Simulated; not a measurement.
# HfMnN2: a trial structure relaxed, part 4 of 4

Where does this trial cell of HfMnN2 go when cell and atoms are let free?

DFT PBE, scalar-relativistic, plane waves, PAW. Earlier steps stand in the parts before.

### Step 5. Changing settings: hubbard.sites [{species: Hf, l: d, u_eff: 1.0}], hubbard.double_counting fll

The input, input.yaml:

```yaml
crystal:
  lattice:
    - [3.1974291964, 0.0, 0.0]
    - [-1.5987145982, 2.7690549109, 0.0]
    - [0.0, 0.0, 7.578308179]
  atoms:
    - { symbol: Hf, position: [0.0, 0.0, 0.0] }
    - { symbol: Mn, position: [0.0, 0.0, 0.5], spin: 2.26 }
    - { symbol: "N", position: [0.0, 0.0, 0.2720924143], spin: -0.35 }
    - { symbol: "N", position: [0.0, 0.0, 0.7279075857], spin: -0.35 }
basis:
  ecutwfc: 420
kpoints:
  mp_grid: { grid: [18, 18, 6] }
hamiltonian:
  xc: pbe
  hubbard: { sites: [{ species: Hf, l: d, u_eff: 1.0 }], double_counting: fll }
scf:
  occupations: { method: gaussian, width: 0.1 }
output:
  forces: true
  eigenvalues: true
  stress: true
magnetization:
  spin_polarized: true
```

Command:

```bash
$ dft run input.yaml --threads 1 --pin off --max-ram 2560MiB --backend cpu --events-out ev --progress --plain --runs-dir out
```

The log of the run:

```text
Warning: RAYON_NUM_THREADS=1 ignored (pool sized by the plan → 1); use --threads N
Hf: projections on atomic orbitals take those of the free atom [Kr 4d10] 4f14 5s2 5p6 5d2 6s2, of charge +0.00 (hamiltonian.pseudopotentials.projection_atoms); the dataset's partial waves leave at most 4.9e-5 of an orbital's norm unspanned inside its sphere
Mn: projections on atomic orbitals take those of the free atom [Ne] 3s2 3p6 3d5 4s2, of charge +0.00 (hamiltonian.pseudopotentials.projection_atoms); the dataset's partial waves leave at most 9.0e-7 of an orbital's norm unspanned inside its sphere
N: projections on atomic orbitals take those of the free atom [He] 2s2 2p3, of charge +0.00 (hamiltonian.pseudopotentials.projection_atoms); the dataset's partial waves leave at most 9.3e-9 of an orbital's norm unspanned inside its sphere
Engine: dft, x86_64-unknown-linux-gnu
Pseudopotentials: kind: paw
Pseudopotential: Hf, paw, valence charge 26, recommended cutoff 420 eV (normal), Hf.paw
Pseudopotential: Mn, paw, valence charge 15, recommended cutoff 420 eV (normal), Mn.paw
Pseudopotential: N, paw, valence charge 5, recommended cutoff 420 eV (normal), N.paw
Functional definition: PBE
  parameter kappa = 0.804
  parameter beta = 0.06672455060314922
  exchange = pbe_x(kappa = kappa, mu = beta*pi^2/3)
  correlation = pbe_c(beta = beta)
Crystal: 4 atoms, lattice volume = 67.097 Å³
Basis set: ecut = 420 eV, 1321 PW (Γ), exchange–correlation on 48×48×108 points (8 copies of the dense FFT grid, shifted against one another)
Bands: 33, of which v1, the nominal top of the filled ones, is band 26 counted from 1 (25 counted from 0)
Symmetry: 24 space group operations
Space group: P6/mmm (ITA 191), of the structure as read, at distance tolerance 4.1e-5 Å
Magnetic group: BNS 191.233 (UNI 1463), of the structure as read, at distance tolerance 4.1e-5 Å
k-points: 148 of 1944
Non-local potential: Hf, projectors of the file, l = 0: 3, l = 1: 2, l = 2: 2, l = 3: 3
Non-local potential: Mn, projectors of the file, l = 0: 3, l = 1: 2, l = 2: 3, l = 3: 1
Non-local potential: N, projectors of the file, l = 0: 2, l = 1: 2, l = 2: 1
PAW form: soft (Blöchl's): semilocal exchange-correlation on the pseudo side does not see the compensation charge
PAW one-centre angular grid: Hf, 590 points (default); XC on 64 Gauss nodes
PAW one-centre angular grid: Mn, 590 points (default); XC on 64 Gauss nodes
PAW one-centre angular grid: N, 110 points (default); XC on 64 Gauss nodes
Initial density: superposition of atomic densities (chi_scale 0.1, normalization cell, long waves kept (reshape's long-wave potential 0.71 eV rms))
Starting moments: Σ|m| = 2.96 μB on 3 of 4 sites
Initial wavefunctions: pseudopotential atomic-orbital guess
Functional: x = pbe(κ = 0.804, μ = 0.2195149727645171), c = pbe(β = 0.06672455060314922)
SCF iter   1: F=—  HF=-20388.652762 eV  |F-HF|=—  |Δ(HF+E_count)|=         —  Δρ=1.21e-1 (↑1.21e-1 ↓8.47e-2)  dr2=1.05e2  dr2_m=3.59e-1  M=1.559 μB ∫|m|=2.714 μB  β_m=0.30  ethr=3.10e-3  ⟨swp⟩=5.2  Hψ=33951  notcnv=0
preconditioner: auto → Kerker (q_TF=auto, 2.606 Å⁻¹)  [metal: Δε(μ)=0.003 eV  Ē_g=11.063 eV  σ=0.100 eV  W_gap=0.01  n_scr=24 (ndim 8)  ℏωp=26.8 eV  f_vac=0.000  D(μ)=3.89/eV (n_scr^D=36)]
spin=Collinear: Kerker preconditioning applied to the charge; magnetization (m = ρ↑ − ρ↓) channel mixes plain (no charge-response kernel on spin).
SCF iter   2: F=—  HF=-20387.541022 eV  |F-HF|=—  |Δ(HF+E_count)|=    1.11e0  Δρ=1.77e-1 (↑1.12e-1 ↓1.77e-1)  dr2=5.86e1  dr2_m=7.71e-1  M=0.838 μB ∫|m|=1.884 μB  β_m=0.30  ethr=3.10e-3  ⟨swp⟩=3.7  Hψ=23430  notcnv=0  defer=518
SCF iter   3: F=—  HF=-20385.555382 eV  |F-HF|=—  |Δ(HF+E_count)|=    1.99e0  Δρ=8.39e-2 (↑6.53e-2 ↓8.39e-2)  dr2=3.79e1  dr2_m=2.95e-1  M=2.067 μB ∫|m|=2.971 μB  β_m=0.30  ethr=3.10e-3  ⟨swp⟩=3.3  Hψ=22637  notcnv=0  defer=496
SCF iter   4: F=—  HF=-20384.282567 eV  |F-HF|=—  |Δ(HF+E_count)|=    1.27e0  Δρ=3.74e-2 (↑3.18e-2 ↓3.74e-2)  dr2=2.22e0  dr2_m=5.80e-1  M=2.177 μB ∫|m|=3.239 μB  β_m=1.00  ethr=3.10e-3  ⟨swp⟩=2.3  Hψ=13856  notcnv=0  defer=510
SCF iter   5: F=—  HF=-20384.023542 eV  |F-HF|=—  |Δ(HF+E_count)|=   2.59e-1  Δρ=1.52e-2 (↑1.52e-2 ↓9.24e-3)  dr2=4.13e-1  dr2_m=7.66e-3  M=2.142 μB ∫|m|=3.380 μB  β_m=1.00  ethr=3.10e-3  ⟨swp⟩=2.3  Hψ=15151  notcnv=0  defer=525
SCF iter   6: F=—  HF=-20384.084254 eV  |F-HF|=—  |Δ(HF+E_count)|=   6.07e-2  Δρ=6.15e-3 (↑6.15e-3 ↓5.71e-3)  dr2=6.61e-2  dr2_m=4.71e-3  M=2.091 μB ∫|m|=3.448 μB  β_m=0.30  ethr=8.09e-4  ⟨swp⟩=2.1  Hψ=12999  notcnv=0  defer=546
Mixer restart at iter 6: flushing history
spin-set hold released at iteration 6 (site moments contracting): the magnetisation degrees of freedom join the quasi-Newton model from the next iteration; the mixer history was flushed
SCF iter   7: F=—  HF=-20384.134172 eV  |F-HF|=—  |Δ(HF+E_count)|=   4.99e-2  Δρ=5.89e-3 (↑4.49e-3 ↓5.89e-3)  dr2=3.39e-2  dr2_m=7.50e-3  M=2.109 μB ∫|m|=3.506 μB  β_m=0.65  ethr=1.30e-4  ⟨swp⟩=1.5  Hψ=9681  notcnv=0  defer=546
SCF iter   8: F=—  HF=-20384.204272 eV  |F-HF|=—  |Δ(HF+E_count)|=   7.01e-2  Δρ=1.16e-2 (↑1.16e-2 ↓4.38e-3)  dr2=1.87e-1  dr2_m=9.15e-3  M=2.083 μB ∫|m|=3.640 μB  β_m=0.61  ethr=6.65e-5  ⟨swp⟩=2.0  Hψ=18380  notcnv=0  defer=546
SCF iter   9: F=—  HF=-20384.203736 eV  |F-HF|=—  |Δ(HF+E_count)|=   5.36e-4  Δρ=8.65e-3 (↑3.55e-3 ↓8.65e-3)  dr2=1.67e-1  dr2_m=4.54e-3  M=2.151 μB ∫|m|=3.749 μB  β_m=0.55  ethr=6.65e-5  ⟨swp⟩=2.1  Hψ=19280  notcnv=0  defer=540
SCF iter  10: F=—  HF=-20384.200985 eV  |F-HF|=—  |Δ(HF+E_count)|=   2.75e-3  Δρ=4.46e-3 (↑1.80e-3 ↓4.46e-3)  dr2=5.33e-2  dr2_m=2.28e-3  M=2.120 μB ∫|m|=3.792 μB  β_m=0.47  ethr=6.65e-5  ⟨swp⟩=2.3  Hψ=15399  notcnv=0  defer=539
SCF iter  11: F=—  HF=-20384.198324 eV  |F-HF|=—  |Δ(HF+E_count)|=   2.66e-3  Δρ=1.39e-3 (↑1.06e-3 ↓1.39e-3)  dr2=3.58e-3  dr2_m=6.48e-4  M=2.090 μB ∫|m|=3.837 μB  β_m=0.74  ethr=6.65e-5  ⟨swp⟩=1.1  Hψ=9319  notcnv=0  defer=539
SCF iter  12: F=—  HF=-20384.198417 eV  |F-HF|=—  |Δ(HF+E_count)|=   9.25e-5  Δρ=9.97e-4 (↑9.97e-4 ↓5.41e-4)  dr2=9.86e-4  dr2_m=2.29e-4  M=2.062 μB ∫|m|=3.879 μB  β_m=0.83  ethr=7.02e-6  ⟨swp⟩=2.0  Hψ=16183  notcnv=0  defer=539
SCF iter  13: F=—  HF=-20384.198591 eV  |F-HF|=—  |Δ(HF+E_count)|=   1.74e-4  Δρ=5.33e-4 (↑5.33e-4 ↓3.85e-4)  dr2=5.63e-4  dr2_m=4.75e-5  M=2.054 μB ∫|m|=3.898 μB  β_m=0.79  ethr=1.93e-6  ⟨swp⟩=2.0  Hψ=14226  notcnv=0  defer=538
SCF iter  14: F=—  HF=-20384.198610 eV  |F-HF|=—  |Δ(HF+E_count)|=   1.89e-5  Δρ=1.73e-4 (↑1.73e-4 ↓5.28e-5)  dr2=4.49e-5  dr2_m=4.21e-6  M=2.051 μB ∫|m|=3.915 μB  β_m=0.82  ethr=1.10e-6  ⟨swp⟩=1.9  Hψ=12514  notcnv=0  defer=538
SCF iter  15: F=—  HF=-20384.198612 eV  |F-HF|=—  |Δ(HF+E_count)|=   2.26e-6  Δρ=1.01e-4 (↑1.01e-4 ↓5.69e-5)  dr2=3.04e-5  dr2_m=5.23e-7  M=2.051 μB ∫|m|=3.920 μB  β_m=0.90  ethr=8.80e-8  ⟨swp⟩=1.5  Hψ=11814  notcnv=0  defer=539
SCF iter  16: F=—  HF=-20384.198612 eV  |F-HF|=—  |Δ(HF+E_count)|=   3.39e-8  Δρ=5.93e-5 (↑5.93e-5 ↓3.49e-5)  dr2=9.57e-6  dr2_m=1.28e-7  M=2.053 μB ∫|m|=3.922 μB  β_m=0.95  ethr=5.96e-8  ⟨swp⟩=1.1  Hψ=9243  notcnv=0  defer=539
SCF iter  17: F=—  HF=-20384.198612 eV  |F-HF|=—  |Δ(HF+E_count)|=   1.23e-7  Δρ=2.50e-5 (↑2.31e-5 ↓2.50e-5)  dr2=2.30e-6  dr2_m=1.29e-8  M=2.054 μB ∫|m|=3.923 μB  β_m=0.77  ethr=1.88e-8  ⟨swp⟩=1.7  Hψ=10036  notcnv=0  defer=539
iter 18 met the thresholds in force, and the SCF goes on: an eigenvalue changes by 1.02 meV, over its tolerance of 0.50 meV (output.eigenvalues, Limitations)
SCF iter  18: F=-20384.198612 eV  HF=-20384.198612 eV  |F-HF|=2.93e-8  |Δ(HF+E_count)|=   1.69e-7  Δρ=3.35e-6 (↑1.79e-6 ↓3.35e-6)  dr2=1.50e-8  dr2_m=2.65e-9  M=2.054 μB ∫|m|=3.923 μB  β_m=0.87  ethr=1.96e-10  ⟨swp⟩=8.7  Hψ=44348  notcnv=0
iter 19 met the thresholds in force, and the SCF goes on: an eigenvalue changes by 0.97 meV, over its tolerance of 0.50 meV (output.eigenvalues, Limitations)
SCF iter  19: F=-20384.198612 eV  HF=-20384.198612 eV  |F-HF|=3.82e-8  |Δ(HF+E_count)|=   1.64e-9  Δρ=3.63e-6 (↑3.37e-6 ↓3.63e-6)  dr2=4.06e-8  dr2_m=4.59e-10  M=2.054 μB ∫|m|=3.923 μB  β_m=1.00  ethr=2.94e-11  ⟨swp⟩=2.3  Hψ=32956  notcnv=0
Mixer restart at iter 19: flushing history
SCF iter  20: F=-20384.198605 eV  HF=-20384.198612 eV  |F-HF|=6.67e-6  |Δ(HF+E_count)|=   4.24e-7  Δρ=4.26e-5 (↑4.12e-5 ↓4.26e-5)  dr2=7.00e-6  dr2_m=2.88e-8  M=2.053 μB ∫|m|=3.923 μB  β_m=1.00  ethr=2.94e-11  ⟨swp⟩=3.0  Hψ=18555  notcnv=0  κ⁻¹=1.0e0(r=1)
SCF iter  21: F=-20384.198611 eV  HF=-20384.198612 eV  |F-HF|=5.13e-7  |Δ(HF+E_count)|=   3.85e-7  Δρ=6.57e-6 (↑6.39e-6 ↓6.57e-6)  dr2=5.41e-7  dr2_m=2.62e-9  M=2.054 μB ∫|m|=3.923 μB  β_m=1.00  ethr=2.94e-11  ⟨swp⟩=3.0  Hψ=18073  notcnv=0  κ⁻¹=1.5e-2(r=2)
SCF iter  22: F=-20384.198612 eV  HF=-20384.198612 eV  |F-HF|=2.62e-10  |Δ(HF+E_count)|=   4.15e-8  Δρ=4.61e-7 (↑4.13e-7 ↓4.61e-7)  dr2=4.33e-10  dr2_m=2.54e-11  M=2.054 μB ∫|m|=3.923 μB  ethr=2.94e-11  ⟨swp⟩=2.0  Hψ=30570  notcnv=0
SCF 1 converged in 22 iterations: F = -20384.198612 eV  dr2 = 4.33e-10
SCF converged after 22 iterations
an eigenvalue changed by more than its tolerance at an iteration that met the thresholds in force, so the SCF went on 2 times, its first undamped step at iteration 19: the last check found none over its tolerance
Magnetization: 2.0538 μB (26.5269 up, 24.4731 down)
Absolute magnetization: 3.9268 μB (∫|ρ↑−ρ↓|, with the PAW one-centre terms)
Spin contamination: 0.6135 ħ² per cell (⟨S²⟩ above its minimum at these occupations)
Per-site moments (μB) at R_I (Å): [(0.06858990514012896, 0.8505750696025879), (2.0587359351198566, 0.7124509923161622), (-0.3345824925290385, 0.7124509923161622), (-0.3345824925290385, 0.7124509923161622)]
Free energy (F): -20384.198612 eV
Harris-Foulkes:  -20384.198612 eV  (|F-HF|=2.62e-10)
Internal energy: -20384.182304 eV  (E = F + TS)
E sigma→0 (E₀):  -20384.190458 eV
Entropy (-TS):   -0.016307 eV (-4.077 meV/atom)
Fermi energy:    9.936462 eV
--- Per-component energies (eV) ---
  E_band       = -499.104893
  E_kinetic    = 976.260159
  E_local      = -9498.027494  (includes V_loc(G=0)·N_el)
  E_nonlocal   = -910.267466
  E_hartree    = 4200.043283
  E_xc         = -528.654731
  E_vxc        = -557.045815  (∫ρ·V_xc dr)
  E_hubbard    = 0.945434  (on-site DFT+U / exact-exchange correction)
  E_vhub       = 0.555031  (the Hubbard potential's part of the band-sum identity)
  E_paw        = -8479.638240  (= ΣΔE_a)
  E_vpaw       = 1089.334590  (= ΣTr[D̂ρ^β])
  E_aug_tail   = 0.000173  (compensation charges beyond the density's cutoff)
  E_ewald      = -6144.843421
  E_smearing   = -0.016307  (= −TS)
  E_closure    = -0.000000  (closes the sum)
  Σ components = -20384.198612   (vs F -20384.198612, Δ=0.00e0)
--- Forces (eV/Å), atoms counted from 1 ---
  atom   1  Hf    -0.00000000    -0.00000000     0.00000000
  atom   2  Mn     0.00000000    -0.00000000     0.00000000
  atom   3  N      0.00000000     0.00000000     0.06018614
  atom   4  N      0.00000000     0.00000000    -0.06018614
  max |Σ_I F_I| component: 4.11e-32 eV/Å
--- Stress (GPa, compression-positive) ---
        0.719372       0.000000       0.000000
       -0.000000       0.719372       0.000000
        0.000000       0.000000       0.274605
  P = ⅓ Tr σ = 0.5711 GPa (5.711 kbar)
--- Band table (eV; the first three rows and the last of 296) ---
  k-point 0 ↑: bands = ["-70.8922", "-51.8018", "-39.6864", "-39.6864", "-39.4698", "-20.3974", "-20.3515", "-20.3515", "-3.6950", "-2.3786", "-1.8634", "-1.7830", "-1.7005", "-1.7005", "-1.5825", "-1.5825", "-1.3930", "4.1805", "6.0844", "6.6464", "7.3705", "7.3705", "7.9085", "7.9085", "8.8957", "10.7410", "10.7410", "11.4460", "11.4460", "11.8310", "11.8310", "15.9539", "16.2210"]
  k-point 1 ↑: bands = ["-70.8923", "-51.8018", "-39.6864", "-39.6864", "-39.4698", "-20.3975", "-20.3515", "-20.3515", "-3.6217", "-2.4687", "-1.8634", "-1.7830", "-1.7005", "-1.7005", "-1.5826", "-1.5826", "-1.4372", "4.4226", "6.0804", "6.6540", "7.3862", "7.3862", "7.9085", "7.9085", "8.5687", "10.5097", "10.5097", "11.7210", "11.7210", "11.8310", "11.8310", "15.7818", "16.2049"]
  k-point 2 ↑: bands = ["-70.8923", "-51.8018", "-39.6864", "-39.6864", "-39.4698", "-20.3976", "-20.3515", "-20.3515", "-3.4167", "-2.7182", "-1.8635", "-1.7830", "-1.7005", "-1.7005", "-1.5826", "-1.5826", "-1.5074", "5.0128", "6.0449", "6.7166", "7.4189", "7.4189", "7.8076", "7.9085", "7.9085", "10.2223", "10.2223", "11.8308", "11.8308", "12.1046", "12.1046", "15.7497", "16.0207"]
  k-point 147 ↓: bands = ["-68.0813", "-51.6916", "-37.4942", "-36.5741", "-36.5741", "-20.6329", "-20.6329", "-20.2084", "-3.0223", "-2.7628", "-1.8316", "-1.7875", "-1.6681", "-1.6681", "-1.5904", "-1.5904", "-1.4645", "6.8118", "6.8388", "6.8388", "7.1050", "7.1050", "7.2658", "10.6691", "10.6691", "10.6995", "10.6995", "12.5579", "12.5579", "13.0925", "13.4822", "13.4822", "16.2104"]
Occupation matrices written to <dir>
```

It took 97 s on 1 thread of Intel Xeon Platinum 8259CL at 2.50GHz (Skylake/Cascade Lake), shared host; peak memory 1 GiB.

```tsv
run	ending	energy change	pressure (GPa)	gap (eV)	abs. moment (μB)	force (eV/Å)	cycles	time
step 4	converged	0	0.0	0.00	3.88	0.00	-	5.8 min
variant	converged	+238.2 meV/atom (Hubbard term changed: no physical gain or loss)	0.6	0.00	3.93	0.06	22	97 s
```

Changing the Hubbard U and double counting of the Hubbard term moves the energy by +238.2 meV/atom, and the pressure goes from 0.0 to 0.6 GPa and the largest force goes from 0.00 to 0.06 eV/Å. The U term adds an energy of its own, so the shift says nothing about which run is better.

### Step 6. Results

This closing draws on all 4 parts. Changes of volume or cell count from the first structure of part 1.

| quantity | value |
| --- | --- |
| symmetry at the end (tolerance 0.05 Å) | space group P6/mmm (No. 191) |
| conventional cell | a = 3.197 Å, b = 3.197 Å, c = 7.578 Å, α = 90.00°, β = 90.00°, γ = 120.00° |
| volume | 16.77 Å³/atom |
| energy over the elements (uncorrected; H, N, O, F and Cl as molecules) | +0.78 eV/atom |
| gap on the mesh | none (metal) |
| total moment | 2.02 μB/cell |

What this shows: The space group P6/mmm (No. 191) is kept, and the volume per atom grows by 31.0 % from the first guess. With a positive formation energy it can't be a ground state. No finished test with a distortion of lower symmetry is shown, so the end may be a saddle point. The runs treat Hf without spin-orbit coupling. Other magnetic orders were not searched.
